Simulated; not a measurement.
# Na4RuO: one candidate of a structure search

Where does this trial cell of Na4RuO go when cell and atoms are let free?

Program: an electronic-structure code. Level of theory: DFT PBE, scalar-relativistic, plane waves, PAW. These are calculated values, not measurements.

1 further run of the same task is left out (it didn't finish).

### 1 The system as given

The structure is cubic, space group F-43m (No. 216). Conventional cell: a = 7.236 Å, b = 7.236 Å, c = 7.236 Å, α = 90.00°, β = 90.00°, γ = 90.00°. Na (site symmetry 3m) has 6 Na at 2.56 Å and 3 Ru at 3.00 Å and 3 O at 3.00 Å as nearest neighbours. Around Ru (site symmetry -43m) lie 12 Na at 3.00 Å and 4 O at 3.13 Å. O (site symmetry -43m) has 12 Na at 3.00 Å and 4 Ru at 3.13 Å as nearest neighbours.

Coordinates:

```cif
data_structure
_symmetry_space_group_name_H-M 'F-43m'
_symmetry_Int_Tables_number 216
_cell_length_a 7.2357
_cell_length_b 7.2357
_cell_length_c 7.2357
_cell_angle_alpha 90.000
_cell_angle_beta 90.000
_cell_angle_gamma 90.000
_cell_volume 378.83
loop_
_atom_site_label
_atom_site_type_symbol
_atom_site_symmetry_multiplicity
_atom_site_Wyckoff_symbol
_atom_site_fract_x
_atom_site_fract_y
_atom_site_fract_z
_atom_site_occupancy
Na1 Na 16 e 0.62500 0.12500 0.87500 1
Ru1 Ru 4 a 0.00000 0.00000 0.00000 1
O1 O 4 d 0.25000 0.25000 0.75000 1
```

The cell is invented: species swapped into a database cell of MgCu4Sn (F-43m, No. 216), with O on the Mg sites, Na on the Cu sites and Ru on the Sn sites. Lengths come from tabulated atomic sizes and are only a guess.

### 2 The guess as it stands, on a coarse mesh

Contents of input.yaml:

```yaml
crystal:
  lattice:
    - [0.0, 3.61786326, 3.61786326]
    - [3.61786326, 0.0, 3.61786326]
    - [3.61786326, 3.61786326, 0.0]
  atoms:
    - { symbol: Na, position: [0.125, 0.625, 0.625] }
    - { symbol: Na, position: [0.625, 0.625, 0.625] }
    - { symbol: Na, position: [0.625, 0.125, 0.625] }
    - { symbol: Na, position: [0.625, 0.625, 0.125] }
    - { symbol: Ru, position: [0.0, 0.0, 0.0], spin: 1.0 }
    - { symbol: O, position: [0.25, 0.25, 0.25] }
basis:
  ecutwfc: 420
kpoints:
  mp_grid: { grid: [4, 4, 4] }
hamiltonian:
  xc: pbe
scf:
  occupations: { method: gaussian, width: 0.1 }
  lower_state_search: "off"
output:
  forces: true
  stress: true
  eigenvalues: true
  populations: true
magnetization:
  spin_polarized: true
```

On the command line:

```sh
dft run input.yaml --threads 1 --pin off --max-ram 2560MiB --backend cpu --events-out ev --progress --plain --runs-dir out
```

Output, cut to the lines that bear on the results:

```text
Warning: RAYON_NUM_THREADS=1 ignored (pool sized by the plan → 1); use --threads N
[...]
Pseudopotentials: kind: paw
Pseudopotential: Na, paw, valence charge 9, recommended cutoff 420 eV (normal), Na.paw
Pseudopotential: Ru, paw, valence charge 16, recommended cutoff 420 eV (normal), Ru.paw
Pseudopotential: O, paw, valence charge 6, recommended cutoff 420 eV (normal), O.paw
Functional definition: PBE
[...]
Crystal: 6 atoms, lattice volume = 94.708 Å³
Basis set: ecut = 420 eV, 1837 PW (Γ), exchange–correlation on 72×72×72 points (8 copies of the dense FFT grid, shifted against one another)
Bands: 36, of which v1, the nominal top of the filled ones, is band 29 counted from 1 (28 counted from 0)
Symmetry: 24 space group operations
Space group: F-43m (ITA 216), of the structure as read, at distance tolerance 4.6e-5 Å
Magnetic group: BNS 216.74 (UNI 1576), of the structure as read, at distance tolerance 4.6e-5 Å
k-points: 8 of 64 (time reversal used)
[...]
Starting moments: Σ|m| = 1 μB on 1 of 6 sites
[...]
SCF iter   1: F=—  HF=-12394.641708 eV  |F-HF|=—  |Δ(HF+E_count)|=         —  Δρ=1.26e-1 (↑1.26e-1 ↓1.23e-1)  dr2=8.58e1  dr2_m=1.28e-1  M=0.860 μB ∫|m|=0.882 μB  β_m=0.30  ethr=3.10e-3  ⟨swp⟩=5.9  Hψ=2135  notcnv=0
[...]
spin=Collinear: Kerker preconditioning applied to the charge; magnetization (m = ρ↑ − ρ↓) channel mixes plain (no charge-response kernel on spin).
[...]
SCF converged after 14 iterations
Magnetization: 1.7546 μB (29.8773 up, 28.1227 down)
Absolute magnetization: 2.0199 μB (∫|ρ↑−ρ↓|, with the PAW one-centre terms)
Spin contamination: 0.0539 ħ² per cell (⟨S²⟩ above its minimum at these occupations)
Per-site moments (μB) at R_I (Å): [(-0.012543634940160924, 1.0552639533775638), (-0.01254363494016081, 1.0552639533775638), (-0.01254363494016101, 1.0552639533775638), (-0.012543634940160748, 1.0552639533775638), (1.5493797652812207, 1.2374066694239254), (0.13900926878764255, 1.2374066694239254)]
Free energy (F): -12383.504484 eV
[...]
E sigma→0 (E₀):  -12383.492062 eV
Entropy (-TS):   -0.024844 eV (-4.141 meV/atom)
Fermi energy:    7.992561 eV
[...]
--- Forces (eV/Å), atoms counted from 1 ---
  atom   1  Na    -0.17491951     0.17491951     0.17491951
  atom   2  Na    -0.17491951    -0.17491951    -0.17491951
  atom   3  Na     0.17491951    -0.17491951     0.17491951
  atom   4  Na     0.17491951     0.17491951    -0.17491951
  atom   5  Ru    -0.00000000     0.00000000    -0.00000000
  atom   6  O      0.00000000    -0.00000000    -0.00000000
[...]
--- Stress (GPa, compression-positive) ---
        9.249792      -0.000000       0.000000
       -0.000000       9.249792      -0.000000
        0.000000      -0.000000       9.249792
  P = ⅓ Tr σ = 9.2498 GPa (92.498 kbar)
--- Band table (eV; the first three rows and the last of 16) ---
[...]
--- Löwdin populations: 6 sites ---
  site symbol       q [e]    m [muB]
     0     Na      8.5548    -0.0333
     1     Na      8.5548    -0.0333
     2     Na      8.5548    -0.0333
     3     Na      8.5548    -0.0333
     4     Ru     16.5523     1.7286
     5      O      6.9520     0.1510
  spilling = 0.004766 (of n_electrons = 58.000000)
```

It took 8.5 s on 1 thread of Arm Neoverse V2, shared host; peak memory 0.33 GiB.

Per atom:

```tsv
atom	moment in the atom's sphere (μB)	Löwdin electrons
Na1	-0.01	8.55
Na2	-0.01	8.55
Na3	-0.01	8.55
Na4	-0.01	8.55
Ru5	1.55	16.55
O6	0.14	6.95
```

The Löwdin counts miss 0.28 of the 58 electrons, which the atomic orbitals do not span, so they are no charges.

Read-out: pressure 9.2 GPa, largest force 0.30 eV/Å, gap on this mesh none (metal). A cheap, loose relaxation comes first.

### 3 A loose first relaxation

Changes to input.yaml since step 2:

```diff
@@ -28 +28,6 @@
   spin_polarized: true
+relax:
+  adjacent_minimum: "off"
+  f_tol: 0.04
+  max_steps: 70
+  cell: { stress_tol: 0.4 }
```

On the command line:

```sh
dft run input.yaml --threads 1 --pin off --max-ram 2560MiB --backend cpu --events-out ev --progress --plain --runs-dir out
```

Output:

```text
Warning: RAYON_NUM_THREADS=1 ignored (pool sized by the plan → 1); use --threads N
Engine: dft, aarch64-unknown-linux-gnu
[... 5 set-up lines as earlier in the session ...]
  parameter kappa = 0.804
  parameter beta = 0.06672455060314922
  exchange = pbe_x(kappa = kappa, mu = beta*pi^2/3)
  correlation = pbe_c(beta = beta)
Crystal: 6 atoms, lattice volume = 94.708 Å³
Basis set: ecut = 420 eV, 1837 PW (Γ), exchange–correlation on 72×72×72 points (8 copies of the dense FFT grid, shifted against one another)
Bands: 36, of which v1, the nominal top of the filled ones, is band 29 counted from 1 (28 counted from 0)
[... 2 set-up lines as earlier in the session ...]
Magnetic group: BNS 216.74 (UNI 1576), of the structure as read, at distance tolerance 4.6e-5 Å
k-points: 8 of 64 (time reversal used)
Non-local potential: Na, projectors of the file, l = 0: 3, l = 1: 2, l = 2: 1
Non-local potential: Ru, projectors of the file, l = 0: 3, l = 1: 2, l = 2: 2, l = 3: 1
Non-local potential: O, projectors of the file, l = 0: 2, l = 1: 2, l = 2: 1
PAW form: soft (Blöchl's): semilocal exchange-correlation on the pseudo side does not see the compensation charge
PAW one-centre angular grid: Na, 110 points (default); XC on 64 Gauss nodes
PAW one-centre angular grid: Ru, 590 points (default); XC on 64 Gauss nodes
PAW one-centre angular grid: O, 110 points (default); XC on 64 Gauss nodes
Initial density: superposition of atomic densities (chi_scale 0.1, normalization cell, long waves kept (reshape's long-wave potential 0.00 eV rms))
Starting moments: Σ|m| = 1 μB on 1 of 6 sites
Initial wavefunctions: pseudopotential atomic-orbital guess
Functional: x = pbe(κ = 0.804, μ = 0.2195149727645171), c = pbe(β = 0.06672455060314922)
SCF iter   1: F=—  HF=-12394.641708 eV  |F-HF|=—  |Δ(HF+E_count)|=         —  Δρ=1.26e-1 (↑1.26e-1 ↓1.23e-1)  dr2=8.58e1  dr2_m=1.28e-1  M=0.860 μB ∫|m|=0.882 μB  β_m=0.30  ethr=3.10e-3  ⟨swp⟩=5.9  Hψ=2135  notcnv=0
preconditioner: auto → Kerker (q_TF=auto, 2.514 Å⁻¹)  [metal: Δε(μ)=0.012 eV  Ē_g=5.705 eV  σ=0.100 eV  W_gap=0.06  n_scr=26 (ndim 8)  ℏωp=16.2 eV  f_vac=0.000  D(μ)=4.99/eV (n_scr^D=58)]
spin=Collinear: Kerker preconditioning applied to the charge; magnetization (m = ρ↑ − ρ↓) channel mixes plain (no charge-response kernel on spin).
SCF iter   2: F=—  HF=-12384.993918 eV  |F-HF|=—  |Δ(HF+E_count)|=    9.65e0  Δρ=6.24e-2 (↑4.15e-2 ↓6.24e-2)  dr2=1.62e1  dr2_m=2.69e-1  M=2.028 μB ∫|m|=2.124 μB  β_m=1.00  ethr=3.10e-3  ⟨swp⟩=4.3  Hψ=1323  notcnv=0  defer=26
SCF iter   3: F=—  HF=-12383.822590 eV  |F-HF|=—  |Δ(HF+E_count)|=    1.17e0  Δρ=2.18e-2 (↑1.58e-2 ↓2.18e-2)  dr2=2.02e0  dr2_m=2.65e-2  M=1.810 μB ∫|m|=1.967 μB  β_m=0.30  ethr=3.10e-3  ⟨swp⟩=2.2  Hψ=1060  notcnv=0  defer=23
SCF iter   4: F=—  HF=-12383.622815 eV  |F-HF|=—  |Δ(HF+E_count)|=   2.00e-1  Δρ=1.35e-2 (↑1.03e-2 ↓1.35e-2)  dr2=5.26e-1  dr2_m=1.73e-2  M=1.771 μB ∫|m|=1.949 μB  β_m=0.30  ethr=3.10e-3  ⟨swp⟩=2.0  Hψ=774  notcnv=0  defer=27
SCF iter   5: F=—  HF=-12383.479149 eV  |F-HF|=—  |Δ(HF+E_count)|=   1.44e-1  Δρ=7.05e-3 (↑7.05e-3 ↓5.00e-3)  dr2=9.36e-2  dr2_m=9.74e-3  M=1.766 μB ∫|m|=1.977 μB  β_m=1.00  ethr=9.07e-4  ⟨swp⟩=2.1  Hψ=1019  notcnv=0  defer=27
SCF iter   6: F=—  HF=-12383.495893 eV  |F-HF|=—  |Δ(HF+E_count)|=   1.67e-2  Δρ=2.90e-3 (↑2.90e-3 ↓2.60e-3)  dr2=2.35e-2  dr2_m=1.20e-3  M=1.744 μB ∫|m|=1.974 μB  β_m=0.30  ethr=1.61e-4  ⟨swp⟩=2.0  Hψ=1139  notcnv=0  defer=27
SCF iter   7: F=—  HF=-12383.500633 eV  |F-HF|=—  |Δ(HF+E_count)|=   4.74e-3  Δρ=1.89e-3 (↑1.48e-3 ↓1.89e-3)  dr2=9.41e-3  dr2_m=9.19e-4  M=1.738 μB ∫|m|=1.970 μB  β_m=0.30  ethr=4.05e-5  ⟨swp⟩=2.6  Hψ=925  notcnv=0  defer=27
Mixer restart at iter 7: flushing history
spin-set hold released at iteration 7 (site moments contracting): the magnetisation degrees of freedom join the quasi-Newton model from the next iteration; the mixer history was flushed
SCF iter   8: F=—  HF=-12383.501767 eV  |F-HF|=—  |Δ(HF+E_count)|=   1.13e-3  Δρ=1.25e-3 (↑1.25e-3 ↓7.65e-4)  dr2=1.39e-3  dr2_m=5.32e-4  M=1.745 μB ∫|m|=1.986 μB  β_m=0.39  ethr=1.62e-5  ⟨swp⟩=1.9  Hψ=581  notcnv=0  defer=27
SCF iter   9: F=—  HF=-12383.503139 eV  |F-HF|=—  |Δ(HF+E_count)|=   1.37e-3  Δρ=7.85e-4 (↑7.85e-4 ↓7.71e-4)  dr2=5.28e-4  dr2_m=3.53e-4  M=1.747 μB ∫|m|=1.992 μB  β_m=0.69  ethr=2.40e-6  ⟨swp⟩=1.7  Hψ=602  notcnv=0  defer=27
SCF iter  10: F=—  HF=-12383.504446 eV  |F-HF|=—  |Δ(HF+E_count)|=   1.31e-3  Δρ=5.23e-4 (↑5.23e-4 ↓3.17e-4)  dr2=4.20e-4  dr2_m=7.32e-5  M=1.752 μB ∫|m|=2.009 μB  β_m=0.68  ethr=9.11e-7  ⟨swp⟩=2.0  Hψ=976  notcnv=0  defer=27
SCF iter  11: F=—  HF=-12383.504468 eV  |F-HF|=—  |Δ(HF+E_count)|=   2.27e-5  Δρ=2.29e-4 (↑9.22e-5 ↓2.29e-4)  dr2=4.23e-5  dr2_m=1.85e-5  M=1.754 μB ∫|m|=2.015 μB  β_m=0.76  ethr=7.24e-7  ⟨swp⟩=2.0  Hψ=677  notcnv=0  defer=27
SCF iter  12: F=—  HF=-12383.504483 eV  |F-HF|=—  |Δ(HF+E_count)|=   1.45e-5  Δρ=4.97e-5 (↑4.72e-5 ↓4.97e-5)  dr2=3.61e-6  dr2_m=1.39e-6  M=1.755 μB ∫|m|=2.017 μB  β_m=0.82  ethr=7.28e-8  ⟨swp⟩=2.0  Hψ=702  notcnv=0  defer=27
SCF iter  13: F=—  HF=-12383.504484 eV  |F-HF|=—  |Δ(HF+E_count)|=   1.00e-6  Δρ=1.11e-5 (↑7.97e-6 ↓1.11e-5)  dr2=6.53e-7  dr2_m=1.87e-8  M=1.755 μB ∫|m|=2.018 μB  β_m=0.91  ethr=6.22e-9  ⟨swp⟩=2.0  Hψ=883  notcnv=0  defer=27
SCF iter  14: F=-12383.504484 eV  HF=-12383.504484 eV  |F-HF|=5.78e-8  |Δ(HF+E_count)|=   5.66e-8  Δρ=4.75e-6 (↑2.53e-6 ↓4.75e-6)  dr2=7.71e-8  dr2_m=2.29e-9  M=1.755 μB ∫|m|=2.019 μB  ethr=1.72e-10  ⟨swp⟩=9.4  Hψ=2548  notcnv=0
SCF 1 converged in 14 iterations: F = -12383.504484 eV  dr2 = 7.71e-8
relax step   1: F+E_penalty+E_count = -12383.50448378 eV  Δ(F+E_penalty+E_count) = +0.000e0 eV  max|allowed force component| = 1.749e-1 eV/Å  Δτ_max = 0.0000 Å  P = +9.250 GPa  Ω = 94.708 Å³  (14 SCF iters, dr2 threshold 1.00e-7 eV, accepted)
[... from here on, the SCF cycles and remarks between the steps are left out ...]
relax step   2: F+E_penalty+E_count = -12383.90799629 eV  Δ(F+E_penalty+E_count) = -4.035e-1 eV  max|allowed force component| = 6.050e-2 eV/Å  Δτ_max = 0.0078 Å  P = +4.429 GPa  Ω = 104.435 Å³  energy of the carried Pulay correction = -8.353e-3 eV  (10 SCF iters, dr2 threshold 6.00e-7 eV, accepted)
relax step   3: F+E_penalty+E_count = -12384.07200434 eV  Δ(F+E_penalty+E_count) = -1.640e-1 eV  max|allowed force component| = 1.425e-2 eV/Å  Δτ_max = 0.0014 Å  P = +0.836 GPa  Ω = 115.387 Å³  energy of the carried Pulay correction = -1.684e-2 eV  (11 SCF iters, dr2 threshold 6.00e-7 eV, accepted)
relax step   4: F+E_penalty+E_count = -12384.07801718 eV  Δ(F+E_penalty+E_count) = -6.013e-3 eV  max|allowed force component| = 1.038e-3 eV/Å  Δτ_max = 0.0009 Å  P = +0.068 GPa  Ω = 118.264 Å³  energy of the carried Pulay correction = -1.892e-2 eV  (10 SCF iters, dr2 threshold 6.00e-7 eV, accepted)
relax step   5: F+E_penalty+E_count = -12384.14000012 eV  Δ(F+E_penalty+E_count) = -6.198e-2 eV  max|allowed force component| = 1.119e-3 eV/Å  Δτ_max = 0.0000 Å  P = +0.845 GPa  Ω = 118.264 Å³  stress off target by 8.45e-1 GPa  SCF on the basis re-selected at this cell (its energy is not comparable with the rows above)  (10 SCF iters)
relax step   6: F+E_penalty+E_count = -12384.14848423 eV  Δ(F+E_penalty+E_count) = -8.484e-3 eV  max|allowed force component| = 5.517e-3 eV/Å  Δτ_max = 0.0017 Å  P = +0.239 GPa  Ω = 121.583 Å³  energy of the carried Pulay correction = -2.570e-3 eV  (9 SCF iters, dr2 threshold 6.00e-7 eV, accepted)
relax step   7: F+E_penalty+E_count = -12384.15078700 eV  Δ(F+E_penalty+E_count) = -2.303e-3 eV  max|allowed force component| = 5.524e-3 eV/Å  Δτ_max = 0.0000 Å  P = +0.236 GPa  Ω = 121.583 Å³  stress off target by 2.36e-1 GPa  SCF on the basis re-selected at this cell (its energy is not comparable with the rows above)  (7 SCF iters)
basis re-selected at this cell: Δ(F+E_penalty+E_count) = -2.303e-3 eV, ΔP = -0.003 GPa vs the last step (what re-selecting the basis moved, of the pressure what is left beyond the Pulay correction that the steps carried, after the strain that the cell walked since its last selection, with what the two solves' SCF thresholds leave and, on support functions, any second-order correction that the steps lacked; it is no measure of the basis error at this ecutwfc). This SCF's stress stands 2.36e-1 GPa from its target on what of the cell is left free (relax.cell.stress_tol is 4.00e-1 GPa) and its largest allowed force component is 5.52e-3 eV/Å (relax.f_tol is 4.00e-2 eV/Å): within both
SCF converged after 7 iterations
Magnetization: 2.1592 μB (30.0796 up, 27.9204 down)
Absolute magnetization: 2.6358 μB (∫|ρ↑−ρ↓|, with the PAW one-centre terms)
Spin contamination: 0.1216 ħ² per cell (⟨S²⟩ above its minimum at these occupations)
Per-site moments (μB) at R_I (Å): [(-0.025075592746163847, 1.1407705236470096), (-0.02507559274616385, 1.1407705236470096), (-0.02507559274616407, 1.1407705236470096), (-0.025075592746164194, 1.1407705236470096), (2.005686416560614, 1.345511212731645), (0.2242741555666322, 1.3442055286668324)]
Free energy (F): -12384.150787 eV
Harris-Foulkes:  -12384.150787 eV  (|F-HF|=1.31e-9)
Internal energy: -12384.130453 eV  (E = F + TS)
E sigma→0 (E₀):  -12384.140620 eV
Entropy (-TS):   -0.020334 eV (-3.389 meV/atom)
Fermi energy:    5.462599 eV
--- Per-component energies (eV) ---
  E_band       = -1160.624074
  E_kinetic    = 1166.254800
  E_local      = -7493.080766  (includes V_loc(G=0)·N_el)
  E_nonlocal   = 859.846918
  E_hartree    = 2625.834713
  E_xc         = -415.310219
  E_vxc        = -526.705083  (∫ρ·V_xc dr)
  E_paw        = -4672.442037  (= ΣΔE_a)
  E_vpaw       = -418.612638  (= ΣTr[D̂ρ^β])
  E_aug_tail   = 0.001982  (compensation charges beyond the density's cutoff)
  E_ewald      = -4455.235843
  E_smearing   = -0.020334  (= −TS)
  E_closure    = -0.000000  (closes the sum)
  Σ components = -12384.150787   (vs F -12384.150787, Δ=0.00e0)
--- Forces (eV/Å), atoms counted from 1 ---
  atom   1  Na    -0.00552392     0.00552392     0.00552392
  atom   2  Na    -0.00552392    -0.00552392    -0.00552392
  atom   3  Na     0.00552392    -0.00552392     0.00552392
  atom   4  Na     0.00552392     0.00552392    -0.00552392
  atom   5  Ru    -0.00000000     0.00000000     0.00000000
  atom   6  O     -0.00000000    -0.00000000    -0.00000000
  max |Σ_I F_I| component: 2.69e-17 eV/Å
--- Stress (GPa, compression-positive) ---
        0.235807       0.000000       0.000000
        0.000000       0.235807       0.000000
        0.000000       0.000000       0.235807
  P = ⅓ Tr σ = 0.2358 GPa (2.358 kbar)
--- Band table (eV; the first three rows and the last of 16) ---
  k-point 0 ↑: bands = ["-66.8868", "-47.7538", "-47.6990", "-47.6990", "-47.6990", "-36.9623", "-36.9623", "-36.9623", "-20.0809", "-19.7689", "-19.7689", "-19.7689", "-19.6343", "-19.6343", "-19.5367", "-19.5367", "-19.5367", "-19.4834", "-19.4834", "-19.4834", "-10.5041", "1.9385", "3.2079", "3.2079", "3.2079", "4.1852", "4.1852", "4.4372", "4.4372", "4.4372", "8.0007", "8.4160", "8.4160", "8.4160", "9.3962", "11.1204"]
[... 3 lines left out ...]
--- Relaxed structure (5 steps of the walk, 5 accepted, 2 SCFs on fresh bases) ---
  F+E_penalty+E_count = -12384.15078700 eV   max|allowed force component| = 5.524e-3 eV/Å   (the final SCF, on the basis selected at the relaxed cell)
  cell:  # Å, volume = 121.5833 Å³
    - [-8.86117042595749e-34, 3.9320099564310262, 3.9320099564310262]
    - [3.9320099564310262, 1.712522694181002e-33, 3.9320099564310262]
    - [3.9320099564310262, 3.9320099564310262, 1.4139657391285263e-33]
  atoms:
    - { symbol: Na, position: [0.12700243665030653, 0.6243325211165646, 0.6243325211165645] }
    - { symbol: Na, position: [0.6243325211165646, 0.6243325211165646, 0.6243325211165646] }
    - { symbol: Na, position: [0.6243325211165646, 0.12700243665030653, 0.6243325211165645] }
    - { symbol: Na, position: [0.6243325211165646, 0.6243325211165646, 0.12700243665030653] }
    - { symbol: Ru, position: [-4.4952037759663887e-20, -4.994670862185107e-21, -3.5238499451210206e-33] }
    - { symbol: O, position: [0.25000000000000006, 0.25000000000000006, 0.25000000000000006] }
--- Löwdin populations: 6 sites ---
  site symbol       q [e]    m [muB]
     0     Na      8.6067    -0.0573
     1     Na      8.6067    -0.0573
     2     Na      8.6067    -0.0573
     3     Na      8.6067    -0.0573
     4     Ru     16.3877     2.1740
     5      O      6.9041     0.2333
  spilling = 0.004852 (of n_electrons = 58.000000)
```

Wall time 48 s (1 thread of Arm Neoverse V2, shared host); peak memory 0.38 GiB.

Step by step:

| step | E - E(step 1) (eV/cell) | largest force component (eV/Å) | pressure (GPa) | volume (Å³) |
| --- | --- | --- | --- | --- |
| 1 | 0.0000 | 0.1749 | 9.25 | 94.71 |
| 2 | -0.4035 | 0.0605 | 4.43 | 104.43 |
| 3 | -0.5675 | 0.0142 | 0.84 | 115.39 |
| 4 | -0.5735 | 0.0010 | 0.07 | 118.26 |
| 5 | -0.6355 | 0.0011 | 0.85 | 118.26 |
| 6 | -0.6440 | 0.0055 | 0.24 | 121.58 |
| 7 | -0.6463 | 0.0055 | 0.24 | 121.58 |

Step 1 is the start. Steps 5, 7 each repeat the geometry before them on a plane-wave basis chosen anew, so the energy can jump there without any move.

Lengths and angles in the start's conventional setting:

|  | before | after | change |
| --- | --- | --- | --- |
| a (Å) | 7.236 | 7.864 | +8.7 % |
| b (Å) | 7.236 | 7.864 | +8.7 % |
| c (Å) | 7.236 | 7.864 | +8.7 % |
| volume (Å³/atom) | 15.78 | 20.26 | +28.4 % |
| shortest distance (Å) | 2.558 | 2.766 | +8.1 % |
| space group (0.01 Å) | F-43m | F-43m | same |

The run keeps the 24 symmetry operations of the start, so it could not have lowered the symmetry.

By site:

```tsv
atom	moment in the atom's sphere (μB)	Löwdin electrons
Na1	-0.03	8.61
Na2	-0.03	8.61
Na3	-0.03	8.61
Na4	-0.03	8.61
Ru5	2.01	16.39
O6	0.22	6.90
```

The Löwdin counts miss 0.28 of the 58 electrons, which the atomic orbitals do not span, so they are no charges.

(Part 1 of 2 ends here.)
